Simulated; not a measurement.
**CaCdC6N6: one candidate of a structure search**

The task: take a trial cell of CaCdC6N6 to zero force and stress.

Program: an electronic-structure code. Level of theory: DFT PBE, scalar-relativistic, plane waves, PAW. These are calculated values, not measurements.

### Step 1. The structure to begin with

Symmetry: Fm-3m, No. 225, cubic system. The conventional cell has a = 10.747 Å, b = 10.747 Å, c = 10.747 Å, α = 90.00°, β = 90.00°, γ = 90.00°. Ca (site symmetry m-3m) has 6 C at 2.11 Å in its first shell of neighbours. Cd (site symmetry m-3m) has 6 N at 2.10 Å in its first shell of neighbours. Around C (site symmetry 4mm) lie 1 N at 1.17 Å. N (site symmetry 4mm) has 1 C at 1.17 Å in its first shell of neighbours.

As a file:

```xyz
14
Lattice="0.0000 5.3735 5.3735 5.3735 0.0000 5.3735 5.3735 5.3735 0.0000" Properties=species:S:1:pos:R:3 pbc="T T T"
Ca    0.0000    0.0000    0.0000
Cd    5.3735    5.3735    5.3735
C     2.1060    5.3735    5.3735
C     5.3735    2.1060    5.3735
C     5.3735    5.3735    2.1060
C     8.6410    5.3735    5.3735
C     5.3735    8.6410    5.3735
C     5.3735    5.3735    8.6410
N     3.2760    5.3735    5.3735
N     5.3735    3.2760    5.3735
N     5.3735    5.3735    3.2760
N     7.4710    5.3735    5.3735
N     5.3735    7.4710    5.3735
N     5.3735    5.3735    7.4710
```

A structure generator made this guess: cyanide-bridged rock-salt net of two metals, 0 guest cations a cell (Fm-3m, No. 225). Lengths come from tabulated atomic sizes and are only a guess.

### Step 2. The guess as it stands, on a coarse mesh

Input file input.yaml:

```yaml
crystal:
  lattice:
    - [0.0, 5.3735, 5.3735]
    - [5.3735, 0.0, 5.3735]
    - [5.3735, 5.3735, 0.0]
  atoms:
    - { symbol: Ca, position: [0.0, 0.0, 0.0] }
    - { symbol: Cd, position: [0.5, 0.5, 0.5] }
    - { symbol: C, position: [0.80403834, 0.19596166, 0.19596166] }
    - { symbol: C, position: [0.19596166, 0.80403834, 0.19596166] }
    - { symbol: C, position: [0.19596166, 0.19596166, 0.80403834] }
    - { symbol: C, position: [0.19596166, 0.80403834, 0.80403834] }
    - { symbol: C, position: [0.80403834, 0.19596166, 0.80403834] }
    - { symbol: C, position: [0.80403834, 0.80403834, 0.19596166] }
    - { symbol: "N", position: [0.69517075, 0.30482925, 0.30482925] }
    - { symbol: "N", position: [0.30482925, 0.69517075, 0.30482925] }
    - { symbol: "N", position: [0.30482925, 0.30482925, 0.69517075] }
    - { symbol: "N", position: [0.30482925, 0.69517075, 0.69517075] }
    - { symbol: "N", position: [0.69517075, 0.30482925, 0.69517075] }
    - { symbol: "N", position: [0.69517075, 0.69517075, 0.30482925] }
basis:
  ecutwfc: 420
kpoints:
  mp_grid: { grid: [4, 4, 4] }
hamiltonian:
  xc: pbe
scf:
  occupations: { method: gaussian, width: 0.1 }
  lower_state_search: "off"
output:
  forces: true
  stress: true
  eigenvalues: true
```

The run is started by

```console
dft run input.yaml --threads 1 --pin off --max-ram 2560MiB --backend cpu --events-out ev --progress --plain --runs-dir out
```

The program printed, shortened:

```text
[...]
SCF converged after 12 iterations
Free energy (F): -13866.174266 eV
[...]
E sigma→0 (E₀):  -13866.141611 eV
Entropy (-TS):   -0.065310 eV (-4.665 meV/atom)
Fermi energy:    -1.322323 eV
[...]
--- Forces (eV/Å), atoms counted from 1 ---
  atom   1  Ca    -0.00000000     0.00000000    -0.00000000
  atom   2  Cd     0.00000000    -0.00000000    -0.00000000
  atom   3  C      3.90035794    -0.00000000     0.00000000
  atom   4  C      0.00000000     3.90035794    -0.00000000
  atom   5  C      0.00000000     0.00000000     3.90035794
  atom   6  C     -3.90035794     0.00000000    -0.00000000
  atom   7  C     -0.00000000    -3.90035794     0.00000000
  atom   8  C     -0.00000000    -0.00000000    -3.90035794
[...]
--- Stress (GPa, compression-positive) ---
       12.930187       0.000000       0.000000
        0.000000      12.930187      -0.000000
       -0.000000       0.000000      12.930187
  P = ⅓ Tr σ = 12.9302 GPa (129.302 kbar)
--- Band table (eV; the first three rows and the last of 8) ---
[...]
```

Run time: 3.5 s. Hardware: 1 thread of AMD EPYC 9R45 (Zen 5), shared host; peak memory 0.64 GiB.

The probe gives pressure 12.9 GPa, largest force 3.90 eV/Å, gap on this mesh none (metal). A guess like this is first relaxed loosely on the coarse mesh.

### Step 3. Spin check on a coarse mesh

Input file input.yaml:

```yaml
crystal:
  lattice:
    - [0.0, 5.3735, 5.3735]
    - [5.3735, 0.0, 5.3735]
    - [5.3735, 5.3735, 0.0]
  atoms:
    - { symbol: Ca, position: [0.0, 0.0, 0.0] }
    - { symbol: Cd, position: [0.5, 0.5, 0.5] }
    - { symbol: C, position: [0.80403834, 0.19596166, 0.19596166], spin: 1.0 }
    - { symbol: C, position: [0.19596166, 0.80403834, 0.19596166], spin: 1.0 }
    - { symbol: C, position: [0.19596166, 0.19596166, 0.80403834], spin: 1.0 }
    - { symbol: C, position: [0.19596166, 0.80403834, 0.80403834], spin: 1.0 }
    - { symbol: C, position: [0.80403834, 0.19596166, 0.80403834], spin: 1.0 }
    - { symbol: C, position: [0.80403834, 0.80403834, 0.19596166], spin: 1.0 }
    - { symbol: "N", position: [0.69517075, 0.30482925, 0.30482925], spin: 1.0 }
    - { symbol: "N", position: [0.30482925, 0.69517075, 0.30482925], spin: 1.0 }
    - { symbol: "N", position: [0.30482925, 0.30482925, 0.69517075], spin: 1.0 }
    - { symbol: "N", position: [0.30482925, 0.69517075, 0.69517075], spin: 1.0 }
    - { symbol: "N", position: [0.69517075, 0.30482925, 0.69517075], spin: 1.0 }
    - { symbol: "N", position: [0.69517075, 0.69517075, 0.30482925], spin: 1.0 }
basis:
  ecutwfc: 420
kpoints:
  mp_grid: { grid: [4, 4, 4] }
hamiltonian:
  xc: pbe
scf:
  occupations: { method: gaussian, width: 0.1 }
  lower_state_search: "off"
output:
  forces: true
  stress: true
  eigenvalues: true
  populations: true
magnetization:
  spin_polarized: true
```

The run is started by

```console
dft run input.yaml --threads 1 --pin off --max-ram 2560MiB --backend cpu --events-out ev --progress --plain --runs-dir out
```

The program printed, shortened:

```text
[...]
SCF converged after 17 iterations
Magnetization: 1.2393 μB (42.6196 up, 41.3804 down)
Absolute magnetization: 1.2827 μB (∫|ρ↑−ρ↓|, with the PAW one-centre terms)
Spin contamination: 0.0010 ħ² per cell (⟨S²⟩ above its minimum at these occupations)
[...]
Free energy (F): -13866.191797 eV
[...]
E sigma→0 (E₀):  -13866.180413 eV
Entropy (-TS):   -0.022769 eV (-1.626 meV/atom)
Fermi energy:    -1.347112 eV
[...]
     1     Cd     18.2873     0.1300
     2      C      4.1390     0.0855
     3      C      4.1390     0.0855
     4      C      4.1390     0.0855
     5      C      4.1390     0.0855
     6      C      4.1390     0.0855
     7      C      4.1390     0.0855
     8      N      5.2674     0.0882
     9      N      5.2674     0.0882
    10      N      5.2674     0.0882
    11      N      5.2674     0.0882
    12      N      5.2674     0.0882
    13      N      5.2674     0.0882
  spilling = 0.011505 (of n_electrons = 84.000000)
```

It took 12 s on 1 thread of AMD EPYC 9R45 (Zen 5), shared host; peak memory 0.8 GiB.

By site:

| atom | moment in the atom's sphere (μB) | Löwdin electrons |
| --- | --- | --- |
| Ca1 | 0.04 | 8.31 |
| Cd2 | 0.17 | 18.29 |
| C3 | 0.03 | 4.14 |
| C4 | 0.03 | 4.14 |
| C5 | 0.03 | 4.14 |
| C6 | 0.03 | 4.14 |
| C7 | 0.03 | 4.14 |
| C8 | 0.03 | 4.14 |
| N9 | 0.04 | 5.27 |
| N10 | 0.04 | 5.27 |
| N11 | 0.04 | 5.27 |
| N12 | 0.04 | 5.27 |
| N13 | 0.04 | 5.27 |
| N14 | 0.04 | 5.27 |

The Löwdin counts miss 0.97 of the 84 electrons, which the atomic orbitals do not span, so they are no charges.

The same cell is solved with trial moments on C and N. The largest site moment that stays is 0.17 μB and the cell's total 1.24 μB. 

(Part 1 of 3 ends here.)
